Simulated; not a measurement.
# CrOs3: one candidate structure, part 2 of 2

Where does CrOs3 go from the start given, Cu3Au (L1_2) type (Pm-3m, No. 221)?

DFT PBE, scalar-relativistic, plane waves, PAW.

### 4 The relaxation

input.yaml

```yaml
crystal:
  lattice:
    - [3.8078059284, 0.0, 0.0]
    - [0.0, 3.8078059284, 0.0]
    - [0.0, 0.0, 3.8078059284]
  atoms:
    - { symbol: Cr, position: [0.0, 0.0, 0.0], spin: 0.8 }
    - { symbol: Os, position: [0.0, 0.5, 0.5] }
    - { symbol: Os, position: [0.5, 0.0, 0.5] }
    - { symbol: Os, position: [0.5, 0.5, 0.0] }
basis:
  ecutwfc: 420
kpoints:
  mp_grid: { grid: [12, 12, 12] }
hamiltonian:
  xc: pbe
scf:
  occupations: { method: gaussian, width: 0.1 }
output:
  forces: true
  stress: true
  eigenvalues: true
  populations: true
  write_density: true
  write_potential: true
  elf: true
  volumetric_format: npy
magnetization:
  spin_polarized: true
relax:
  adjacent_minimum: "off"
  f_tol: 0.01
  max_steps: 80
  cell: { stress_tol: 0.05 }
```

Command:

```sh
$ dft run input.yaml --threads 1 --pin off --max-ram 2560MiB --backend cpu --events-out ev --progress --plain --runs-dir out
```

Log, cut to the lines that bear on the results:

```text
Warning: RAYON_NUM_THREADS=1 ignored (pool sized by the plan → 1); use --threads N
[...]
Pseudopotentials: kind: paw
Pseudopotential: Cr, paw, valence charge 14, recommended cutoff 420 eV (normal), Cr.paw
Pseudopotential: Os, paw, valence charge 16, recommended cutoff 420 eV (normal), Os.paw
Functional definition: PBE
[...]
Crystal: 4 atoms, lattice volume = 55.211 Å³
Basis set: ecut = 420 eV, 1045 PW (Γ), exchange–correlation on 54×54×54 points (8 copies of the dense FFT grid, shifted against one another)
Bands: 38, of which v1, the nominal top of the filled ones, is band 31 counted from 1 (30 counted from 0)
Symmetry: 48 space group operations
Space group: Pm-3m (ITA 221), of the structure as read, at distance tolerance 3.8e-5 Å
Magnetic group: BNS 221.92 (UNI 1594), of the structure as read, at distance tolerance 3.8e-5 Å
k-points: 84 of 1728
[...]
Starting moments: Σ|m| = 0.8 μB on 1 of 4 sites
[...]
WARN: the net moment that the starting moments add up to was not kept: the SCF closed with a net magnetisation of 6.7e-2 μB in size, at most 0.1 of the 0.8 μB that the starting moments add up to as vectors. Its absolute magnetisation is 2.1e-1 μB, where they sum to 0.8 μB in size (1 [...]
        0.000000      -0.000000      -0.002749
  P = ⅓ Tr σ = -0.0027 GPa (-0.027 kbar)
--- Band table (eV; the first three rows and the last of 168) ---
[...]
--- Relaxed structure (3 steps of the walk, 2 accepted, 1 SCFs on fresh bases) ---
  F+E_penalty+E_count = -37530.97556756 eV   max|allowed force component| = 5.049e-29 eV/Å   (the final SCF, on the basis selected at the relaxed cell)
  cell:  # Å, volume = 55.1048 Å³
    - [3.805367267438353, 3.8518598887744713e-34, 0.0]
    - [3.8518598887744713e-34, 3.805367267438353, 1.2438297557500897e-34]
    - [0.0, 1.2438297557500897e-34, 3.805367267438353]
  atoms:
    - { symbol: Cr, position: [-2.8151561639891707e-47, 2.156289827736386e-47, 1.725031862189109e-47] }
    - { symbol: Os, position: [-5.114602549232426e-47, 0.5000000000000001, 0.5000000000000001] }
    - { symbol: Os, position: [0.5000000000000001, -7.187064305437914e-48, 0.5000000000000001] }
    - { symbol: Os, position: [0.5000000000000001, 0.5000000000000001, -5.751789656118405e-48] }
--- Löwdin populations: 4 sites ---
  site symbol       q [e]    m [muB]
     0     Cr     14.0126     0.1770
     1     Os     15.7855    -0.0293
     2     Os     15.7855    -0.0293
     3     Os     15.7855    -0.0293
  spilling = 0.010175 (of n_electrons = 62.000000)
```

Run time: 44 s. Hardware: 1 thread of AMD EPYC 9B45 (Zen 5), shared host; peak memory 0.6 GiB.

Step by step:

```csv
step,energy from step 1 (eV/cell),largest force component (eV/Å),pressure (GPa),volume (Å³)
1,0.0000,0.0000,-0.67,55.21
2,0.0001,0.0000,0.98,54.95
3,-0.0003,0.0000,0.00,55.10
4,-0.0002,0.0000,0.00,55.10
```

Step 1 is the start. Step 4 repeats the geometry before it on a plane-wave basis chosen anew for that cell, so its energy need not be comparable with the rows above. Step 2 was tried and not accepted.

|  | before | after | change |
| --- | --- | --- | --- |
| a (Å) | 3.808 | 3.805 | -0.1 % |
| b (Å) | 3.808 | 3.805 | -0.1 % |
| c (Å) | 3.808 | 3.805 | -0.1 % |
| volume (Å³/atom) | 13.80 | 13.78 | -0.2 % |
| shortest distance (Å) | 2.693 | 2.691 | -0.1 % |
| space group (0.01 Å) | Pm-3m | Pm-3m | same |

The run keeps the 48 symmetry operations of the start, so it could not have lowered the symmetry.

Site by site:

| atom | moment in the atom's sphere (μB) | Löwdin electrons |
| --- | --- | --- |
| Cr1 | 0.17 | 14.01 |
| Os2 | -0.03 | 15.79 |
| Os3 | -0.03 | 15.79 |
| Os4 | -0.03 | 15.79 |

The Löwdin counts miss 0.63 of the 62 electrons, which the atomic orbitals do not span, so they are no charges.

Density in a lattice plane of the grid's cell (edges 3.81 and 3.81 Å, at 0.000 of the third edge), which holds Cr and Os.

Ten even steps from ' ' (0.20 e/Å³) to '@' (22.67 e/Å³):
```
%%##==::..                              ..::==##
====::..                                  ..::==
......                                      ....
                                                
                                                
                                                
                  ......::......                
                ....::::--::::....              
                ..::----------::..              
                ..::----------::..              
                ..::----------::..              
                ....::::--::::....              
                  ......::......                
                                                
                                                
                                                
......                                      ....
====::..                                  ..::==
%%##==::..                              ..::==##
@@%%++--..                              ..--++%%
```
Columns run along the first of these edges and rows up along the second, over one cell in 24 and 20 even steps from the bottom left corner. Atoms in the plane (fractional): Cr at (1.00, 0.00), Os at (0.50, 0.50).

ELF in the same plane.

Ten even steps from '0' (0.10) to '9' (0.95):
```
998741001111111110014789
887530011222222211003578
654310122222122222101345
211001222211111222210011
000012322222222222321000
000123222344544322232100
111222224566666542222211
112222235666666653222221
112211246664346664211221
111111246653135664211111
112211246664346664211221
112222235666666653222221
111222224566666542222211
000123222344544322232100
000012322222222222321000
211001222211111222210011
654310122222122222101345
887530011222222211003578
998741001111111110014789
999741000111111100014799
```
Columns run along the first of these edges and rows up along the second, over one cell in 24 and 20 even steps from the bottom left corner. Atoms in the plane (fractional): Cr at (1.00, 0.00), Os at (0.50, 0.50).

Both are smooth fields of the valence electrons: close to the nuclei they are not physical.

Spin density (up less down) in a lattice plane of the grid's cell (edges 3.81 and 3.81 Å, at 0.000 of the third edge), which holds Cr and Os.

Values in e/Å³, 12 rows by 12 columns:
```
 0.16  0.10  0.03  0.01  0.00  0.00  0.00  0.00  0.00  0.01  0.03  0.10
 0.06  0.03  0.01  0.00  0.00  0.00  0.00  0.00  0.00  0.00  0.01  0.03
 0.01  0.01  0.00  0.00  0.00  0.00  0.00  0.00  0.00  0.00  0.00  0.01
 0.00  0.00  0.00  0.00 -0.01 -0.01  0.00 -0.01 -0.01  0.00  0.00  0.00
 0.00  0.00  0.00  0.00 -0.01 -0.01 -0.01 -0.01 -0.01  0.00  0.00  0.00
 0.00  0.00  0.00  0.00  0.00 -0.01 -0.01 -0.01  0.00  0.00  0.00  0.00
 0.00  0.00  0.00  0.00 -0.01 -0.01 -0.01 -0.01 -0.01  0.00  0.00  0.00
 0.00  0.00  0.00  0.00 -0.01 -0.01  0.00 -0.01 -0.01  0.00  0.00  0.00
 0.01  0.01  0.00  0.00  0.00  0.00  0.00  0.00  0.00  0.00  0.00  0.01
 0.06  0.03  0.01  0.00  0.00  0.00  0.00  0.00  0.00  0.00  0.01  0.03
 0.16  0.10  0.03  0.01  0.00  0.00  0.00  0.00  0.00  0.01  0.03  0.10
 0.28  0.16  0.06  0.01  0.00  0.00  0.00  0.00  0.00  0.01  0.06  0.16
```
Columns run along the first of these edges and rows up along the second, over one cell in 12 and 12 even steps from the bottom left corner. Atoms in the plane (fractional): Cr at (1.00, 0.00), Os at (0.50, 0.50).

### 5 Variant: dispersion d4

input.yaml

```yaml
crystal:
  lattice:
    - [3.8053672674, 0.0, 0.0]
    - [0.0, 3.8053672674, 0.0]
    - [0.0, 0.0, 3.8053672674]
  atoms:
    - { symbol: Cr, position: [0.0, 0.0, 0.0], spin: 0.8 }
    - { symbol: Os, position: [0.0, 0.5, 0.5] }
    - { symbol: Os, position: [0.5, 0.0, 0.5] }
    - { symbol: Os, position: [0.5, 0.5, 0.0] }
basis:
  ecutwfc: 420
kpoints:
  mp_grid: { grid: [12, 12, 12] }
hamiltonian:
  xc: pbe
  dispersion: d4
scf:
  occupations: { method: gaussian, width: 0.1 }
output:
  forces: true
  eigenvalues: true
  stress: true
magnetization:
  spin_polarized: true
```

Command:

```sh
$ dft run input.yaml --threads 1 --pin off --max-ram 2560MiB --backend cpu --events-out ev --progress --plain --runs-dir out
```

Log, cut to the lines that bear on the results:

```text
Warning: RAYON_NUM_THREADS=1 ignored (pool sized by the plan → 1); use --threads N
[...]
[... 4 set-up lines as earlier in the session ...]
[...]
Crystal: 4 atoms, lattice volume = 55.105 Å³
Basis set: ecut = 420 eV, 1045 PW (Γ), exchange–correlation on 54×54×54 points (8 copies of the dense FFT grid, shifted against one another)
Bands: 38, of which v1, the nominal top of the filled ones, is band 31 counted from 1 (30 counted from 0)
[... 2 set-up lines as earlier in the session ...]
Magnetic group: BNS 221.92 (UNI 1594), of the structure as read, at distance tolerance 3.8e-5 Å
k-points: 84 of 1728
[...]
Starting moments: Σ|m| = 0.8 μB on 1 of 4 sites
[...]
Absolute magnetization: 0.2607 μB (∫|ρ↑−ρ↓|, with the PAW one-centre terms)
Spin contamination: 0.0149 ħ² per cell (⟨S²⟩ above its minimum at these occupations)
Per-site moments (μB) at R_I (Å): [(0.1669005729497724, 1.109955412369593), (-0.025613777035882437, 1.109955412369593), (-0.025613777035882433, 1.109955412369593), (-0.025613777035882395, 1.109955412369593)]
Free energy (F): -37533.481329 eV
[...]
E sigma→0 (E₀):  -37533.469971 eV
Entropy (-TS):   -0.022716 eV (-5.679 meV/atom)
Fermi energy:    23.552046 eV
[...]
--- Forces (eV/Å), atoms counted from 1 ---
  atom   1  Cr    -0.00000000     0.00000000    -0.00000000
  atom   2  Os     0.00000000    -0.00000000     0.00000000
  atom   3  Os     0.00000000    -0.00000000     0.00000000
  atom   4  Os     0.00000000    -0.00000000     0.00000000
[...]
--- Stress (GPa, compression-positive) ---
       -6.840147       0.000000       0.000000
        0.000000      -6.840147       0.000000
        0.000000       0.000000      -6.840147
  P = ⅓ Tr σ = -6.8401 GPa (-68.401 kbar)
--- Band table (eV; the first three rows and the last of 168) ---
[...]
```

It took 10 s on 1 thread of AMD EPYC 9B45 (Zen 5), shared host; peak memory 0.59 GiB.

| run | ending | energy change | pressure (GPa) | gap (eV) | abs. moment (μB) | force (eV/Å) | cycles | time |
| --- | --- | --- | --- | --- | --- | --- | --- | --- |
| step 4 | converged | 0 | 0.0 | 0.00 | 0.26 | 0.00 | - | 44 s |
| variant | converged | -626.4 meV/atom (offset of the dispersion model) | -6.8 | 0.00 | 0.26 | 0.00 | 15 | 10 s |

Changing the dispersion term moves the energy by -626.4 meV/atom, and the pressure goes from 0.0 to -6.8 GPa. The dispersion term adds attraction between atoms and pulls the pressure down.

### 6 Results

What follows sums up all 2 parts. Changes of volume or cell count from the first structure of part 1.

Formation energies count from the elements, computed with the same settings in runs not shown here.

| quantity | value |
| --- | --- |
| cell | a = 3.805 Å, b = 3.805 Å, c = 3.805 Å, α = 90.00°, β = 90.00°, γ = 90.00° |
| space group | Pm-3m (No. 221) |
| volume | 13.78 Å³/atom |
| gap on the mesh | none (metal) |
| formation energy from the elements | +0.107 eV/atom |
| largest moment | 0.17 μB |

**Reading.** The space group stayed Pm-3m, and from the first guess the volume went from 12.62 to 13.78 Å³/atom. The formation energy of +0.11 eV/atom is positive, so the elements lie lower than this structure; another structure of the compound can lie lower. Spin-orbit coupling is left out for Os.
